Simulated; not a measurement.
# Rb3Ru: from a guess to a relaxed structure, part 3 of 4

Where does this trial cell of Rb3Ru go when cell and atoms are let free?

DFT PBE, scalar-relativistic, plane waves, PAW. The steps go on from the part before.

**7. Second relaxation, mesh chosen anew**

The input, input.yaml:

```yaml
crystal:
  lattice:
    - [7.8962553022, 0.0, 0.0]
    - [-3.9481276511, 6.8383576865, 0.0]
    - [0.0, 0.0, 3.6278069005]
  atoms:
    - { symbol: Rb, position: [0.5, 0.0, 0.0] }
    - { symbol: Rb, position: [0.0, 0.5, 0.0] }
    - { symbol: Rb, position: [0.5, 0.5, 0.0] }
    - { symbol: Ru, position: [0.0, 0.0, 0.0], spin: 2.51 }
basis:
  ecutwfc: 420
kpoints:
  mp_grid: { grid: [6, 6, 12] }
hamiltonian:
  xc: pbe
scf:
  occupations: { method: gaussian, width: 0.1 }
output:
  forces: true
  stress: true
  eigenvalues: true
  populations: true
magnetization:
  spin_polarized: true
relax:
  adjacent_minimum: "off"
  f_tol: 0.01
  max_steps: 80
  cell: { stress_tol: 0.05 }
```

Run with:

```
> dft run input.yaml --threads 1 --pin off --max-ram 2048MiB --backend cpu --events-out ev --progress --plain --runs-dir out
```

Standard output:

```text
Warning: RAYON_NUM_THREADS=1 ignored (pool sized by the plan → 1); use --threads N
Engine: dft, aarch64-unknown-linux-gnu
Pseudopotentials: kind: paw
Pseudopotential: Rb, paw, valence charge 9, recommended cutoff 420 eV (normal), Rb.paw
Pseudopotential: Ru, paw, valence charge 16, recommended cutoff 420 eV (normal), Ru.paw
Functional definition: PBE
  parameter kappa = 0.804
  parameter beta = 0.06672455060314922
  exchange = pbe_x(kappa = kappa, mu = beta*pi^2/3)
  correlation = pbe_c(beta = beta)
Crystal: 4 atoms, lattice volume = 195.892 Å³
Basis set: ecut = 420 eV, 3811 PW (Γ), exchange–correlation on 108×108×50 points (8 copies of the dense FFT grid, shifted against one another)
Bands: 28, of which v1, the nominal top of the filled ones, is band 22 counted from 1 (21 counted from 0)
Symmetry: 24 space group operations
Space group: P6/mmm (ITA 191), of the structure as read, at distance tolerance 5.8e-5 Å
Magnetic group: BNS 191.233 (UNI 1463), of the structure as read, at distance tolerance 5.8e-5 Å
k-points: 49 of 432
Non-local potential: Rb, projectors of the file, l = 0: 3, l = 1: 2, l = 2: 2
Non-local potential: Ru, projectors of the file, l = 0: 3, l = 1: 2, l = 2: 2, l = 3: 1
PAW form: soft (Blöchl's): semilocal exchange-correlation on the pseudo side does not see the compensation charge
PAW one-centre angular grid: Rb, 110 points (default); XC on 64 Gauss nodes
PAW one-centre angular grid: Ru, 590 points (default); XC on 64 Gauss nodes
Initial density: superposition of atomic densities (chi_scale 0.1, normalization cell, long waves kept (reshape's long-wave potential 0.03 eV rms))
Starting moments: Σ|m| = 2.51 μB on 1 of 4 sites
Initial wavefunctions: pseudopotential atomic-orbital guess
Functional: x = pbe(κ = 0.804, μ = 0.2195149727645171), c = pbe(β = 0.06672455060314922)
SCF iter   1: F=—  HF=-15671.476994 eV  |F-HF|=—  |Δ(HF+E_count)|=         —  Δρ=5.70e-2 (↑5.70e-2 ↓4.62e-2)  dr2=6.38e1  dr2_m=9.44e-2  M=2.813 μB ∫|m|=2.843 μB  β_m=0.30  ethr=3.10e-3  ⟨swp⟩=7.7  Hψ=13624  notcnv=0
Mixer restart at iter 1: flushing history
preconditioner: auto → Kerker (q_TF=auto, 2.119 Å⁻¹)  [metal: Δε(μ)=0.005 eV  Ē_g=2.677 eV  σ=0.100 eV  W_gap=0.03  n_scr=32 (ndim 8)  ℏωp=8.8 eV  f_vac=0.000  D(μ)=5.69/eV (n_scr^D=32)]
spin=Collinear: Kerker preconditioning applied to the charge; magnetization (m = ρ↑ − ρ↓) channel mixes plain (no charge-response kernel on spin).
SCF iter   2: F=—  HF=-15675.714237 eV  |F-HF|=—  |Δ(HF+E_count)|=    4.24e0  Δρ=1.76e-2 (↑8.09e-3 ↓1.76e-2)  dr2=5.20e0  dr2_m=9.46e-2  M=2.767 μB ∫|m|=3.017 μB  β_m=0.34  ethr=3.10e-3  ⟨swp⟩=3.9  Hψ=7299  notcnv=0  defer=108
SCF iter   3: F=—  HF=-15675.147942 eV  |F-HF|=—  |Δ(HF+E_count)|=   5.66e-1  Δρ=8.15e-3 (↑8.15e-3 ↓6.67e-3)  dr2=8.23e-1  dr2_m=3.38e-2  M=2.602 μB ∫|m|=2.956 μB  β_m=0.56  ethr=3.10e-3  ⟨swp⟩=3.3  Hψ=4838  notcnv=0  defer=84
SCF iter   4: F=—  HF=-15675.267386 eV  |F-HF|=—  |Δ(HF+E_count)|=   1.19e-1  Δρ=5.09e-3 (↑2.90e-3 ↓5.09e-3)  dr2=2.48e-1  dr2_m=4.66e-3  M=2.289 μB ∫|m|=2.798 μB  β_m=0.72  ethr=1.91e-3  ⟨swp⟩=3.7  Hψ=5229  notcnv=0  defer=68
SCF iter   5: F=—  HF=-15675.423828 eV  |F-HF|=—  |Δ(HF+E_count)|=         —  Δρ=5.69e-3 (↑1.15e-3 ↓5.69e-3)  dr2=2.05e-1  dr2_m=1.32e-2  M=2.086 μB ∫|m|=2.648 μB  β_m=0.72  ethr=5.77e-4  ⟨swp⟩=2.1  Hψ=3815  notcnv=0  defer=71
Mixer restart at iter 5: flushing history
SCF iter   6: F=—  HF=-15675.479300 eV  |F-HF|=—  |Δ(HF+E_count)|=   5.55e-2  Δρ=2.50e-3 (↑2.50e-3 ↓1.67e-3)  dr2=2.37e-2  dr2_m=4.16e-3  M=2.010 μB ∫|m|=2.646 μB  β_m=0.73  ethr=4.77e-4  ⟨swp⟩=2.5  Hψ=4268  notcnv=0  defer=95
SCF iter   7: F=—  HF=-15675.470340 eV  |F-HF|=—  |Δ(HF+E_count)|=   8.96e-3  Δρ=1.38e-3 (↑4.82e-4 ↓1.38e-3)  dr2=1.77e-2  dr2_m=1.08e-3  M=1.968 μB ∫|m|=2.631 μB  β_m=0.86  ethr=5.51e-5  ⟨swp⟩=2.1  Hψ=5156  notcnv=0  defer=93
SCF iter   8: F=—  HF=-15675.467307 eV  |F-HF|=—  |Δ(HF+E_count)|=   3.03e-3  Δρ=1.22e-3 (↑2.58e-4 ↓1.22e-3)  dr2=5.01e-3  dr2_m=8.16e-4  M=1.965 μB ∫|m|=2.677 μB  β_m=0.93  ethr=4.11e-5  ⟨swp⟩=2.0  Hψ=3345  notcnv=0  defer=97
SCF iter   9: F=—  HF=-15675.469145 eV  |F-HF|=—  |Δ(HF+E_count)|=   1.84e-3  Δρ=2.42e-4 (↑1.36e-4 ↓2.42e-4)  dr2=5.12e-4  dr2_m=3.64e-5  M=1.967 μB ∫|m|=2.677 μB  β_m=0.91  ethr=1.16e-5  ⟨swp⟩=2.0  Hψ=3389  notcnv=0  defer=95
SCF iter  10: F=—  HF=-15675.469190 eV  |F-HF|=—  |Δ(HF+E_count)|=   4.49e-5  Δρ=1.07e-4 (↑6.25e-5 ↓1.07e-4)  dr2=8.96e-5  dr2_m=8.20e-6  M=1.971 μB ∫|m|=2.686 μB  β_m=0.95  ethr=1.19e-6  ⟨swp⟩=1.2  Hψ=2945  notcnv=0  defer=95
SCF iter  11: F=—  HF=-15675.469214 eV  |F-HF|=—  |Δ(HF+E_count)|=   2.40e-5  Δρ=2.97e-5 (↑1.84e-5 ↓2.97e-5)  dr2=4.18e-6  dr2_m=7.17e-7  M=1.971 μB ∫|m|=2.691 μB  β_m=0.98  ethr=2.08e-7  ⟨swp⟩=2.0  Hψ=3664  notcnv=0  defer=95
SCF iter  12: F=—  HF=-15675.469217 eV  |F-HF|=—  |Δ(HF+E_count)|=   2.98e-6  Δρ=1.43e-5 (↑4.16e-6 ↓1.43e-5)  dr2=7.71e-7  dr2_m=1.09e-7  M=1.971 μB ∫|m|=2.693 μB  β_m=0.99  ethr=9.72e-9  ⟨swp⟩=2.0  Hψ=4832  notcnv=0  defer=95
SCF iter  13: F=—  HF=-15675.469217 eV  |F-HF|=—  |Δ(HF+E_count)|=   4.38e-7  Δρ=3.66e-6 (↑1.23e-6 ↓3.66e-6)  dr2=6.65e-8  dr2_m=5.97e-9  M=1.971 μB ∫|m|=2.693 μB  β_m=0.99  ethr=1.79e-9  ⟨swp⟩=2.0  Hψ=3347  notcnv=0  defer=95
SCF iter  14: F=—  HF=-15675.469217 eV  |F-HF|=—  |Δ(HF+E_count)|=   4.26e-8  Δρ=1.13e-6 (↑3.17e-7 ↓1.13e-6)  dr2=4.48e-9  dr2_m=7.64e-10  M=1.971 μB ∫|m|=2.693 μB  β_m=1.00  ethr=1.55e-10  ⟨swp⟩=2.0  Hψ=3984  notcnv=0  defer=95
iter 15 did not close the SCF: its close was put off until two iterations running show no level that it waits for move by more than its bar (scf_convergence_deferred on its scf_iter line)
SCF iter  15: F=-15675.469217 eV  HF=-15675.469217 eV  |F-HF|=5.49e-10  |Δ(HF+E_count)|=   1.31e-9  Δρ=2.66e-7 (↑1.34e-7 ↓2.66e-7)  dr2=6.64e-10  dr2_m=1.12e-11  M=1.971 μB ∫|m|=2.693 μB  β_m=0.96  ethr=1.04e-11  ⟨swp⟩=8.2  Hψ=10516  notcnv=0
iter 16 did not close the SCF: its close was put off until two iterations running show no level that it waits for move by more than its bar (scf_convergence_deferred on its scf_iter line)
SCF iter  16: F=-15675.469217 eV  HF=-15675.469217 eV  |F-HF|=4.73e-11  |Δ(HF+E_count)|=  5.46e-12  Δρ=1.10e-7 (↑2.79e-8 ↓1.10e-7)  dr2=6.28e-11  dr2_m=4.38e-12  M=1.971 μB ∫|m|=2.693 μB  β_m=0.98  ethr=1.54e-12  ⟨swp⟩=1.0  Hψ=5985  notcnv=0
SCF iter  17: F=-15675.469217 eV  HF=-15675.469217 eV  |F-HF|=3.64e-12  |Δ(HF+E_count)|=  7.28e-12  Δρ=3.72e-8 (↑1.11e-8 ↓3.72e-8)  dr2=2.36e-12  dr2_m=5.73e-13  M=1.971 μB ∫|m|=2.693 μB  ethr=1.00e-12  ⟨swp⟩=1.0  Hψ=5880  notcnv=0
SCF 1 converged in 17 iterations: F = -15675.469217 eV  dr2 = 2.36e-12
relax step   1: F+E_penalty+E_count = -15675.46921739 eV  Δ(F+E_penalty+E_count) = +0.000e0 eV  max|allowed force component| = 1.104e-29 eV/Å  Δτ_max = 0.0000 Å  P = +0.009 GPa  Ω = 195.892 Å³  (17 SCF iters, dr2 threshold 1.00e-7 eV, accepted)
Initial density: handed on by an earlier stage of this run
Starting moments: Σ|m| = 2.51 μB on 1 of 4 sites; this step starts from the density that it was given
Initial wavefunctions: pseudopotential atomic-orbital guess (no wavefunctions were taken with the density)
iter 1 solved again at ethr=4.87e-7 eV; its pass at ethr=3.10e-3 eV (dr2=2.09e-4 eV) is discarded
SCF iter   1: F=—  HF=-15675.469196 eV  |F-HF|=—  |Δ(HF+E_count)|=         —  Δρ=4.94e-7 (↑3.58e-7 ↓4.94e-7)  dr2=8.60e-10  dr2_m=1.08e-10  M=1.971 μB ∫|m|=2.693 μB  β_m=0.65  ethr=4.87e-7  ⟨swp⟩=3.3  Hψ=20877  notcnv=0
eigensolver tolerance schedule: the retry pair's looser diagonalisation over-reported the residual by 243348.53 of it (diagonalisation noise at an unbounded share of the residual, at the tolerance the schedule requests for it); recorded, not acted on — ethr = c·dr2/N_el stays at c = 1.0e-1
preconditioner: auto → Kerker (q_TF=auto, 1.908 Å⁻¹)  [metal: Δε(μ)=0.007 eV  Ē_g=9.871 eV  σ=0.100 eV  W_gap=0.04  n_scr=20 (ndim 8)  ℏωp=14.3 eV  f_vac=0.000  D(μ)=8.06/eV (n_scr^D=68)]
spin=Collinear: Kerker preconditioning applied to the charge; magnetization (m = ρ↑ − ρ↓) channel mixes plain (no charge-response kernel on spin).
SCF iter   2: F=—  HF=-15675.469217 eV  |F-HF|=—  |Δ(HF+E_count)|=   2.12e-5  Δρ=2.79e-7 (↑2.58e-7 ↓2.79e-7)  dr2=2.40e-10  dr2_m=3.74e-11  M=1.971 μB ∫|m|=2.693 μB  β_m=0.35  ethr=2.00e-12  ⟨swp⟩=4.7  Hψ=7949  notcnv=0
SCF iter   3: F=—  HF=-15675.469217 eV  |F-HF|=—  |Δ(HF+E_count)|=  2.36e-11  Δρ=1.81e-7 (↑1.47e-7 ↓1.81e-7)  dr2=9.58e-11  dr2_m=1.38e-11  M=1.971 μB ∫|m|=2.693 μB  β_m=0.68  ethr=1.00e-12  ⟨swp⟩=1.1  Hψ=2756  notcnv=0
SCF iter   4: F=—  HF=-15675.469217 eV  |F-HF|=—  |Δ(HF+E_count)|=  2.00e-11  Δρ=8.98e-8 (↑6.13e-8 ↓8.98e-8)  dr2=2.69e-11  dr2_m=3.26e-12  M=1.971 μB ∫|m|=2.693 μB  β_m=0.84  ethr=1.00e-12  ⟨swp⟩=1.0  Hψ=2745  notcnv=0
SCF iter   5: F=—  HF=-15675.469217 eV  |F-HF|=—  |Δ(HF+E_count)|=  1.82e-12  Δρ=7.11e-8 (↑4.65e-8 ↓7.11e-8)  dr2=1.67e-11  dr2_m=2.07e-12  M=1.971 μB ∫|m|=2.693 μB  β_m=0.92  ethr=1.00e-12  ⟨swp⟩=1.0  Hψ=2744  notcnv=0
SCF iter   6: F=—  HF=-15675.469217 eV  |F-HF|=—  |Δ(HF+E_count)|=  7.28e-12  Δρ=8.61e-8 (↑4.00e-8 ↓8.61e-8)  dr2=6.43e-11  dr2_m=1.67e-12  M=1.971 μB ∫|m|=2.693 μB  β_m=0.96  ethr=1.00e-12  ⟨swp⟩=1.0  Hψ=2744  notcnv=0
SCF iter   7: F=—  HF=-15675.469217 eV  |F-HF|=—  |Δ(HF+E_count)|=  3.64e-12  Δρ=6.78e-8 (↑2.93e-8 ↓6.78e-8)  dr2=4.18e-11  dr2_m=1.08e-12  M=1.971 μB ∫|m|=2.693 μB  β_m=0.98  ethr=1.00e-12  ⟨swp⟩=1.0  Hψ=2744  notcnv=0
SCF iter   8: F=-15675.469217 eV  HF=-15675.469217 eV  |F-HF|=2.55e-11  |Δ(HF+E_count)|=    0.00e0  Δρ=5.14e-8 (↑2.46e-8 ↓5.14e-8)  dr2=2.56e-11  dr2_m=5.58e-13  M=1.971 μB ∫|m|=2.693 μB  ethr=1.00e-12  ⟨swp⟩=3.2  Hψ=5985  notcnv=0
SCF 2 converged in 8 iterations: F = -15675.469217 eV  dr2 = 2.56e-11
relax step   2: F+E_penalty+E_count = -15675.46921739 eV  Δ(F+E_penalty+E_count) = +2.547e-11 eV  max|allowed force component| = 1.065e-29 eV/Å  Δτ_max = 0.0000 Å  P = +0.009 GPa  Ω = 195.892 Å³  stress off target by 1.18e-2 GPa  SCF on the basis re-selected at this cell (its energy is not comparable with the rows above)  (8 SCF iters)
basis re-selected at this cell: Δ(F+E_penalty+E_count) = +2.547e-11 eV, ΔP = +0.000 GPa vs the last step (what re-selecting the basis moved, of the pressure what is left beyond the Pulay correction that the steps carried, after the strain that the cell walked since its last selection, with what the two solves' SCF thresholds leave and, on support functions, any second-order correction that the steps lacked; it is no measure of the basis error at this ecutwfc). This SCF's stress stands 1.18e-2 GPa from its target on what of the cell is left free (relax.cell.stress_tol is 5.00e-2 GPa) and its largest allowed force component is 1.06e-29 eV/Å (relax.f_tol is 1.00e-2 eV/Å): within both
SCF converged after 8 iterations
Magnetization: 1.9715 μB (22.4857 up, 20.5143 down)
Absolute magnetization: 2.6933 μB (∫|ρ↑−ρ↓|, with the PAW one-centre terms)
Spin contamination: 0.2515 ħ² per cell (⟨S²⟩ above its minimum at these occupations)
Per-site moments (μB) at R_I (Å): [(-0.027559831779325337, 1.4964703464562499), (-0.02755983177932561, 1.4964703464562499), (-0.027559831779325656, 1.4964703464562499), (2.2835384064917985, 1.4964703464562499)]
Free energy (F): -15675.469217 eV
Harris-Foulkes:  -15675.469217 eV  (|F-HF|=2.55e-11)
Internal energy: -15675.428916 eV  (E = F + TS)
E sigma→0 (E₀):  -15675.449067 eV
Entropy (-TS):   -0.040302 eV (-10.075 meV/atom)
Fermi energy:    4.953860 eV
--- Per-component energies (eV) ---
  E_band       = -597.802760
  E_kinetic    = 1087.577778
  E_local      = -4552.215180  (includes V_loc(G=0)·N_el)
  E_nonlocal   = 871.570056
  E_hartree    = 1486.572805
  E_xc         = -575.622922
  E_vxc        = -640.759253  (∫ρ·V_xc dr)
  E_paw        = -11317.871093  (= ΣΔE_a)
  E_vpaw       = -337.121860  (= ΣTr[D̂ρ^β])
  E_aug_tail   = -0.000182  (compensation charges beyond the density's cutoff)
  E_ewald      = -2675.440177
  E_smearing   = -0.040302  (= −TS)
  E_closure    = 0.000000  (closes the sum)
  Σ components = -15675.469217   (vs F -15675.469217, Δ=0.00e0)
--- Forces (eV/Å), atoms counted from 1 ---
  atom   1  Rb    -0.00000000     0.00000000    -0.00000000
  atom   2  Rb    -0.00000000     0.00000000     0.00000000
  atom   3  Rb     0.00000000     0.00000000    -0.00000000
  atom   4  Ru    -0.00000000    -0.00000000     0.00000000
  max |Σ_I F_I| component: 2.58e-29 eV/Å
--- Stress (GPa, compression-positive) ---
        0.011815      -0.000000       0.000000
        0.000000       0.011815       0.000000
        0.000000       0.000000       0.004793
  P = ⅓ Tr σ = 0.0095 GPa (0.095 kbar)
--- Band table (eV; the first three rows and the last of 98) ---
  k-point 0 ↑: bands = ["-67.4254", "-37.5189", "-37.4716", "-37.4716", "-23.9590", "-23.9108", "-23.9108", "-8.5194", "-8.1293", "-8.1293", "-7.8125", "-7.8125", "-7.7517", "-7.6997", "-7.6422", "-7.6422", "2.2034", "3.2683", "3.4523", "3.4523", "3.9063", "3.9063", "4.2371", "6.1544", "6.1544", "6.3450", "6.3450", "6.5022"]
  k-point 1 ↑: bands = ["-67.4254", "-37.5201", "-37.4715", "-37.4715", "-23.9537", "-23.9057", "-23.9057", "-8.5089", "-8.1208", "-8.1208", "-7.8061", "-7.8061", "-7.7665", "-7.7452", "-7.7040", "-7.7040", "2.3088", "3.3317", "3.4678", "3.4678", "3.8482", "3.8482", "4.3166", "6.2951", "6.2951", "6.4082", "6.4137", "6.4137"]
  k-point 2 ↑: bands = ["-67.4252", "-37.5233", "-37.4712", "-37.4712", "-23.9391", "-23.8916", "-23.8916", "-8.4801", "-8.0974", "-8.0974", "-7.9433", "-7.8681", "-7.8681", "-7.7885", "-7.7885", "-7.7275", "2.6066", "3.5032", "3.5082", "3.5082", "3.7029", "3.7029", "4.5591", "6.1499", "6.5808", "6.5808", "6.6661", "6.6661"]
  k-point 48 ↓: bands = ["-65.9505", "-35.9394", "-35.9109", "-35.9109", "-23.8696", "-23.8696", "-23.8468", "-8.5597", "-8.5597", "-8.5008", "-8.1357", "-8.1357", "-7.8983", "-7.8593", "-7.7715", "-7.7715", "4.6926", "4.6926", "4.8527", "5.0568", "5.0568", "5.4825", "5.7364", "5.7364", "6.7899", "6.7899", "7.1575", "7.5825"]
--- Relaxed structure (1 steps of the walk, 1 accepted, 1 SCFs on fresh bases) ---
  F+E_penalty+E_count = -15675.46921739 eV   max|allowed force component| = 1.065e-29 eV/Å   (the final SCF, on the basis selected at the relaxed cell)
  cell:  # Å, volume = 195.8922 Å³
    - [7.896255302215722, 0.0, 0.0]
    - [-3.948127651107861, 6.838357686486385, 0.0]
    - [0.0, 0.0, 3.6278069005]
  atoms:
    - { symbol: Rb, position: [0.49999999999999994, 0.0, 0.0] }
    - { symbol: Rb, position: [0.0, 0.49999999999999994, 0.0] }
    - { symbol: Rb, position: [0.49999999999999994, 0.49999999999999994, 0.0] }
    - { symbol: Ru, position: [0.0, 0.0, 0.0] }
--- Löwdin populations: 4 sites ---
  site symbol       q [e]    m [muB]
     0     Rb      8.6968    -0.0930
     1     Rb      8.6968    -0.0930
     2     Rb      8.6968    -0.0930
     3     Ru     16.6089     2.3416
  spilling = 0.006997 (of n_electrons = 43.000000)
```

Wall time 87 s (1 thread of Arm Neoverse V1, shared host); peak memory 0.7 GiB.

Step by step:

| step | E - E(step 1) (eV/cell) | largest force component (eV/Å) | pressure (GPa) | volume (Å³) |
| --- | --- | --- | --- | --- |
| 1 | 0.0000 | 0.0000 | 0.01 | 195.89 |
| 2 | 0.0000 | 0.0000 | 0.01 | 195.89 |

Step 1 is the start. Step 2 repeats the geometry before it on a plane-wave basis chosen anew for that cell, so its energy need not be comparable with the rows above.

|  | before | after | change |
| --- | --- | --- | --- |
| a (Å) | 7.896 | 7.896 | 0.0 % |
| b (Å) | 7.896 | 7.896 | 0.0 % |
| c (Å) | 3.628 | 3.628 | 0.0 % |
| volume (Å³/atom) | 48.97 | 48.97 | 0.0 % |
| shortest distance (Å) | 3.628 | 3.628 | 0.0 % |
| space group (0.01 Å) | P6/mmm | P6/mmm | same |

The run keeps the 24 symmetry operations of the start, so it could not have lowered the symmetry.

Per atom:

```tsv
atom	moment in the atom's sphere (μB)	Löwdin electrons
Rb1	-0.03	8.70
Rb2	-0.03	8.70
Rb3	-0.03	8.70
Ru4	2.28	16.61
```

The Löwdin counts miss 0.30 of the 43 electrons, which the atomic orbitals do not span, so they are no charges.

[end of part 3 of 4]
